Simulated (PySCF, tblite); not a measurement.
# C5H10BrFGe: geometry, infrared bands and NMR shifts

Wanted: the infrared bands and NMR shifts of C5H10BrFGe (`F[C@H](CBr)[GeH2][CH]1CC1`), by calculation.

Computed with tblite 0.8.0 and PySCF 2.14.0, with density-fitted response routines of our own, on a single molecule in the gas phase. Atoms count from 0, in the outputs and in this text.

## (1) The molecule as given

18 atoms, charge 0, multiplicity 1; geometry from: force field or distance geometry start.

Bonds of the start (Å): F0–C1 1.41, C1–C2 1.53, C2–Br3 1.95, C1–Ge4 1.94, Ge4–C5 1.92, C5–C6 1.53, C6–C7 1.51, C7–C5 1.49, C1–H8 1.09, C2–H9 1.12, C2–H10 1.09, Ge4–H11 1.58, Ge4–H12 1.55, C5–H13 1.11, C6–H14 1.11, C6–H15 1.08, C7–H16 1.13, C7–H17 1.09.

## (2) Optimising the geometry with GFN2-xTB

What the job is given:

```
{"job": {"kind": "relax", "xc": "GFN2-xTB", "basis": "xTB"}, "charge": 0, "multiplicity": 1}
F      2.629600    -1.867000    -0.234900
C      1.900200    -0.673600    -0.413800
C      2.526000     0.320600     0.559300
Br     1.589300     2.022300     0.389900
Ge     0.076100    -1.076900     0.112700
C     -1.217600     0.210300    -0.488500
C     -2.564600     0.033600     0.212000
C     -1.753600     1.300200     0.369500
H      1.952400    -0.329000    -1.451700
H      2.304200    -0.071600     1.582700
H      3.594700     0.438000     0.365800
H     -0.280200    -2.414600    -0.640800
H      0.009600    -1.388600     1.628000
H     -1.217400     0.442200    -1.574000
H     -2.585100    -0.606800     1.122100
H     -3.398000    -0.053000    -0.471200
H     -2.231300     2.146800    -0.209200
H     -1.343100     1.573200     1.336300
```

On the command line:

```bash
$ OMP_NUM_THREADS=1 python probes_run.py task.json out
```

This one command runs all jobs of the session in turn.

Log:

```text
step      E/eV     max force
  0    -720.78779    2.188
  1    -720.96279    0.900
  2    -721.05185    0.618
  3    -721.08786    0.430
  4    -721.11505    0.484
  5    -721.13594    0.366
  6    -721.15429    0.465
  7    -721.17049    0.414
  8    -721.18442    0.257
  9    -721.19508    0.263
 10    -721.20347    0.215
 11    -721.21098    0.214
 12    -721.21972    0.216
 13    -721.22939    0.240
 14    -721.23658    0.171
 15    -721.24063    0.147
 16    -721.24379    0.123
 17    -721.24726    0.158
 18    -721.25089    0.159
 19    -721.25376    0.115
 20    -721.25570    0.089
 21    -721.25742    0.092
 22    -721.25944    0.121
 23    -721.26122    0.095
 24    -721.26229    0.061
 25    -721.26288    0.053
 26    -721.26338    0.055
 27    -721.26391    0.055
 28    -721.26439    0.053
 29    -721.26475    0.052
 30    -721.26506    0.039
 31    -721.26539    0.043
 32    -721.26574    0.044
 33    -721.26603    0.036
 34    -721.26627    0.033
 35    -721.26650    0.039
 36    -721.26678    0.042
 37    -721.26716    0.055
 38    -721.26758    0.056
 39    -721.26797    0.042
 40    -721.26827    0.045
 41    -721.26856    0.053
 42    -721.26890    0.067
 43    -721.26933    0.067
 44    -721.26982    0.071
 45    -721.27025    0.066
 46    -721.27059    0.046
 47    -721.27090    0.043
 48    -721.27126    0.052
 49    -721.27165    0.050
 50    -721.27200    0.050
 51    -721.27229    0.045
 52    -721.27260    0.046
 53    -721.27301    0.057
 54    -721.27354    0.072
 55    -721.27410    0.064
 56    -721.27459    0.048
 57    -721.27506    0.054
 58    -721.27567    0.081
 59    -721.27652    0.094
 60    -721.27748    0.070
 61    -721.27828    0.063
 62    -721.27890    0.069
 63    -721.27950    0.070
 64    -721.28028    0.082
 65    -721.28119    0.071
 66    -721.28184    0.059
 67    -721.28218    0.045
 68    -721.28249    0.043
 69    -721.28274    0.038
 70    -721.28297    0.030
 71    -721.28325    0.033
 72    -721.28346    0.034
 73    -721.28367    0.033
 74    -721.28393    0.037
 75    -721.28432    0.050
 76    -721.28482    0.059
 77    -721.28532    0.047
 78    -721.28568    0.041
 79    -721.28595    0.049
 80    -721.28622    0.052
 81    -721.28653    0.048
 82    -721.28684    0.043
 83    -721.28710    0.050
 84    -721.28733    0.051
 85    -721.28757    0.045
 86    -721.28784    0.039
 87    -721.28805    0.024
 88    -721.28814    0.023
 89    -721.28821    0.021
 90    -721.28826    0.017
 91    -721.28832    0.017
 92    -721.28839    0.020
 93    -721.28848    0.026
 94    -721.28858    0.027
 95    -721.28867    0.026
 96    -721.28876    0.022
 97    -721.28885    0.024
 98    -721.28892    0.022
 99    -721.28898    0.024
100    -721.28904    0.025
101    -721.28912    0.023
102    -721.28921    0.027
103    -721.28931    0.024
104    -721.28937    0.020
105    -721.28942    0.018
106    -721.28947    0.018
107    -721.28952    0.016
108    -721.28956    0.012
109    -721.28959    0.011
110    -721.28961    0.012
111    -721.28964    0.014
112    -721.28966    0.010
113    -721.28968    0.010
```

Along the way: (not every step is listed)

```csv
step,energy from step 0 (eV),largest force (eV/Å)
0,0.0000,2.1877
1,-0.1750,0.9004
2,-0.2641,0.6175
3,-0.3001,0.4297
4,-0.3273,0.4840
5,-0.3482,0.3657
6,-0.3665,0.4652
7,-0.3827,0.4135
8,-0.3966,0.2575
18,-0.4631,0.1587
28,-0.4766,0.0527
38,-0.4798,0.0563
48,-0.4835,0.0524
58,-0.4879,0.0814
68,-0.4947,0.0430
78,-0.4979,0.0409
88,-0.5004,0.0233
98,-0.5011,0.0216
108,-0.5018,0.0117
109,-0.5018,0.0112
110,-0.5018,0.0117
111,-0.5018,0.0140
112,-0.5019,0.0105
113,-0.5019,0.0101
```

Distances of close pairs at the start and the end, largest changes first:

```csv
bond,before (Å),after (Å),change (Å)
C1–Ge4,1.941,2.015,+0.074
Ge4–H11,1.576,1.504,-0.072
C7–H16,1.131,1.079,-0.052
Ge4–H12,1.548,1.508,-0.040
Ge4–C5,1.921,1.957,+0.036
C6–H14,1.113,1.081,-0.032
C2–H9,1.118,1.090,-0.028
C5–H13,1.110,1.084,-0.026
```

The next job starts from the end point, and lists it.

## (3) Infrared spectrum with GFN2-xTB

What the job is given:

```
{"job": {"kind": "ir", "xc": "GFN2-xTB", "basis": "xTB"}, "charge": 0, "multiplicity": 1}
F      2.593485    -1.864242    -0.488206
C      1.917328    -0.654215    -0.410853
C      2.707099     0.259167     0.499101
Br     1.676524     1.863430     0.786478
Ge     0.057247    -1.035957     0.263000
C     -1.300542     0.163636    -0.477833
C     -2.718508     0.033446     0.003817
C     -1.916876     1.230051     0.380636
H      1.907232    -0.257310    -1.432776
H      2.855977    -0.208296     1.472643
H      3.670190     0.548002     0.075951
H     -0.189967    -2.474493    -0.100332
H      0.088109    -0.951767     1.768521
H     -1.178192     0.408918    -1.526565
H     -2.929613    -0.698094     0.770769
H     -3.514844     0.147664    -0.716261
H     -2.152710     2.178242    -0.077664
H     -1.580696     1.318138     1.403638
```

Log:

```text
mode    cm-1     km/mol
  1      29.2      0.26
  2      47.7      0.06
  3      62.1      1.79
  4      80.0      3.86
  5     118.5      8.11
  6     213.1      1.06
  7     235.0      3.99
  8     242.0      3.36
  9     280.1      9.52
 10     350.5     24.56
 11     435.9     68.87
 12     526.9     40.77
 13     547.8     29.03
 14     627.2      2.06
 15     678.9     94.60
 16     682.3    150.13
 17     804.0      4.25
 18     824.5    119.77
 19     839.5     42.90
 20     895.5      5.41
 21     961.1      0.86
 22     985.8     23.71
 23     998.0     55.80
 24    1019.4     15.78
 25    1066.4      4.69
 26    1067.9      1.56
 27    1075.8      2.17
 28    1091.7      5.63
 29    1098.4      1.65
 30    1149.9      0.26
 31    1220.6     13.36
 32    1225.7      2.36
 33    1231.4     10.60
 34    1287.2      0.69
 35    1323.3      5.13
 36    1438.6      0.11
 37    1443.8      5.26
 38    1482.3      0.74
 39    1940.3    208.88
 40    2013.7    516.31
 41    2903.4     32.11
 42    2979.0     13.56
 43    2990.3      6.02
 44    3014.7     25.57
 45    3068.9     21.50
 46    3075.4     11.77
 47    3086.9     28.80
 48    3101.8     40.32
```

The strongest bands and the atoms that carry them (share of the mass-weighted mode):

```csv
cm⁻¹,km/mol,atoms
436,68.9,"H11 34 %, H12 28 %, Ge4 12 %"
679,94.6,"C2 54 %, H11 12 %"
682,150.1,"H11 37 %, H12 29 %, C2 16 %"
824,119.8,"H12 35 %, H11 27 %, H13 12 %"
840,42.9,"H13 21 %, H11 17 %, H12 17 %, H16 12 %"
998,55.8,"C1 56 %, F0 34 %"
1940,208.9,"H12 75 %, H11 24 %"
2014,516.3,"H11 74 %, H12 24 %"
```

## (4) NMR shieldings: PBE0/pcSseg-1

The job, as its differences from that of step 3:

```diff
@@ -1,2 +1,2 @@
-{"job": {"kind": "ir", "xc": "GFN2-xTB", "basis": "xTB"}, "charge": 0, "multiplicity": 1}
+{"job": {"kind": "nmr", "xc": "PBE0", "basis": "pcSseg-1"}, "charge": 0, "multiplicity": 1}
 F      2.593485    -1.864242    -0.488206
```

Method: GIAO PBE0/pcSseg-1 NMR shielding, non-relativistic, gas phase.

Log:

```text
coarse grid: 70672 points
cycle   1  E = -4945.9899637851  dE = -9.826e-01  |g| = 1.181e+00  |ddm| = 3.925e+00
cycle   2  E = -4945.9337377101  dE =  5.623e-02  |g| = 1.152e+00  |ddm| = 1.150e+00
cycle   3  E = -4946.0783645212  dE = -1.446e-01  |g| = 2.371e-01  |ddm| = 8.314e-01
cycle   4  E = -4946.0865377834  dE = -8.173e-03  |g| = 7.198e-02  |ddm| = 1.737e-01
cycle   5  E = -4946.0871847084  dE = -6.469e-04  |g| = 1.354e-02  |ddm| = 4.805e-02
cycle   6  E = -4946.0872159466  dE = -3.124e-05  |g| = 2.752e-03  |ddm| = 1.239e-02
cycle   7  E = -4946.0872175444  dE = -1.598e-06  |g| = 1.099e-03  |ddm| = 3.219e-03
final grid: 147480 points
cycle   8  E = -4946.0871485481  dE =  1.898e-07  |g| = 1.477e-03  |ddm| = 2.591e-03
cycle   9  E = -4946.0871480011  dE =  5.470e-07  |g| = 2.090e-03  |ddm| = 3.069e-03
cycle  10  E = -4946.0871490461  dE = -1.045e-06  |g| = 1.297e-04  |ddm| = 1.863e-03
cycle  11  E = -4946.0871490488  dE = -2.733e-09  |g| = 1.310e-05  |ddm| = 9.497e-05
cycle  12  E = -4946.0871490489  dE = -3.001e-11  |g| = 5.976e-06  |ddm| = 1.753e-05
converged SCF energy = -4946.0871490489

GIAO shielding tensors (ppm)
atom      isotropic    diamagn.    paramagn.     s11        s22        s33       span
  0 F      383.554     471.506     -87.952    326.521    384.531    439.611    113.090
  1 C       92.918     248.170    -155.252     44.696     74.992    159.067    114.372
  2 C      143.944     247.827    -103.882    119.966    145.850    166.018     46.052
  3 Br    2413.190    3125.624    -712.434   2050.350   2235.814   2953.406    903.056
  4 Ge    1411.900    2754.085   -1342.185   1336.746   1356.375   1542.579    205.833
  5 C      186.619     249.430     -62.812    157.026    179.411    223.420     66.394
  6 C      180.583     255.329     -74.746    155.990    176.508    209.250     53.260
  7 C      178.140     250.086     -71.946    145.906    176.072    212.443     66.537
  8 H       26.514      31.111      -4.597     23.985     26.822     28.733      4.748
  9 H       28.133      29.318      -1.185     23.332     26.106     34.961     11.629
 10 H       27.727      27.812      -0.085     21.004     26.258     35.918     14.914
 11 H       27.396      29.379      -1.983     19.765     22.945     39.477     19.712
 12 H       28.119      29.997      -1.877     22.710     24.257     37.391     14.681
 13 H       31.607      32.048      -0.440     24.225     28.570     42.027     17.802
 14 H       31.363      31.392      -0.029     24.601     29.576     39.912     15.312
 15 H       30.873      30.139       0.734     24.665     26.096     41.858     17.194
 16 H       30.929      30.097       0.832     25.427     26.351     41.009     15.582
 17 H       31.271      31.064       0.206     26.009     29.340     38.462     12.453
```

It took 78 s on 1 thread of Arm Neoverse V1, shared host; peak memory 1.1 GiB.

The references, computed at this level on geometries of the same kind, shield at (ppm): ¹H TMS 31.72, ¹³C TMS 186.9, ¹⁹F CFCl3 170.9, ⁷³Ge GeMe4 1331, ⁷⁹Br HBr 2622. Their shielding less the atom's gives the shift. The references are single molecules in the gas phase, so shifts against H2O, NH3, PH3, H3PO4 or CFCl3 are not on the usual liquid scales and can be off by tens of ppm.

```csv
atoms,environment,σ (ppm),δ (ppm)
C1,sp3 CH bonded to F and Ge,92.9,94.0
C2,sp3 CH2 bonded to Br,143.9,43.0
C7,three-membered-ring carbon,178.1,8.8
C6,three-membered-ring carbon,180.6,6.3
C5,three-membered-ring carbon,186.6,0.3
H8,hydrogen on an sp3 CH bonded to F and Ge,26.51,5.20
H11,hydrogen on a germanium bonded to 2 C,27.40,4.32
H10,hydrogen on an sp3 CH2 bonded to Br,27.73,3.99
H12,hydrogen on a germanium bonded to 2 C,28.12,3.60
H9,hydrogen on an sp3 CH2 bonded to Br,28.13,3.58
H15,hydrogen on a three-membered-ring carbon,30.87,0.84
H16,hydrogen on a three-membered-ring carbon,30.93,0.79
H17,hydrogen on a three-membered-ring carbon,31.27,0.45
H14,hydrogen on a three-membered-ring carbon,31.36,0.35
H13,hydrogen on a three-membered-ring carbon,31.61,0.11
F0,fluorine on an sp3 carbon,383.6,-212.6
Br3,bromine bonded to C,2413,209
Ge4,"germanium bonded to 2 C, 2 H",1412,-81
```

Charges from the same density, by scheme (e):

```csv
atoms,Mulliken,IAO,Hirshfeld,ESP fit
F0,-0.33,-0.32,-0.12,-0.23
C1,-0.05,-0.05,-0.03,0.22
C2,-0.16,-0.30,-0.06,-0.55
Br3,-0.17,-0.04,0.01,-0.09
Ge4,0.50,0.61,0.31,0.15
C5,-0.54,-0.38,-0.13,-0.11
C6,-0.19,-0.28,-0.09,-0.47
C7,-0.17,-0.28,-0.10,-0.23
```

Mayer bond orders: F0–C1 0.83, C1–C2 0.98, C2–Br3 0.99, C1–Ge4 0.85, Ge4–C5 0.87, C5–C6 0.94, C6–C7 0.98, C7–C5 0.93.

Ring of atoms C5, C6, C7: NICS(0) -44.5, NICS(1) -8.4, NICS(1)zz -22.5 ppm (means of both faces).

In rings of three or four atoms NICS is ruled by the nearby σ bonds, so it says little on aromaticity.

## (5) Results

| quantity | value |
| --- | --- |
| strongest single infrared mode (GFN2-xTB) | 2014 cm⁻¹, 516 km/mol |
| zero-point energy (GFN2-xTB) | 82.7 kcal/mol |
| ¹³C shifts against TMS (PBE0/pcSseg-1) | 94.0, 43.0, 8.8, 6.3, 0.3 ppm |
| ¹H shifts against TMS (PBE0/pcSseg-1) | 5.20, 4.32, 3.99, 3.60, 3.58, 0.84, 0.79, 0.45, 0.35, 0.11 ppm |
| ¹⁹F shifts against CFCl3 (PBE0/pcSseg-1) | -212.6 ppm |
| ⁷⁹Br shifts against HBr (PBE0/pcSseg-1) | 209 ppm |
| ⁷³Ge shifts against GeMe4 (PBE0/pcSseg-1) | -81 ppm |

What this shows: Relaxing lowered the energy by 0.502 eV in 113 steps; the close pair that moved most is C1–Ge4, from 1.941 to 2.015 Å. All 48 modes are real, so the xTB geometry is a minimum. The strongest single mode, at 2014 cm⁻¹, moves mainly H11. Unscaled tight-binding wavenumbers are off by several per cent, some by more. Its intensities can rank the bands wrongly. C2 stands next to heavy halogen, whose spin-orbit shielding this run leaves out, so the computed shift lies too far downfield, most of all for carbon beside Br or I. The most deshielded carbon is C1 (sp3 CH bonded to F and Ge), at 94.0 ppm: deshielded by the electronegative neighbour. The most deshielded hydrogen is H8 (hydrogen on an sp3 CH bonded to F and Ge), at 5.20 ppm: its carbon carries F, an electronegative neighbour. At PBE0/pcSseg-1: Shielding is most anisotropic at Br3 (span 903 ppm, paramagnetic term -712 ppm). Spin-orbit coupling is left out, which matters for shieldings and couplings at and beside the heavy atoms.
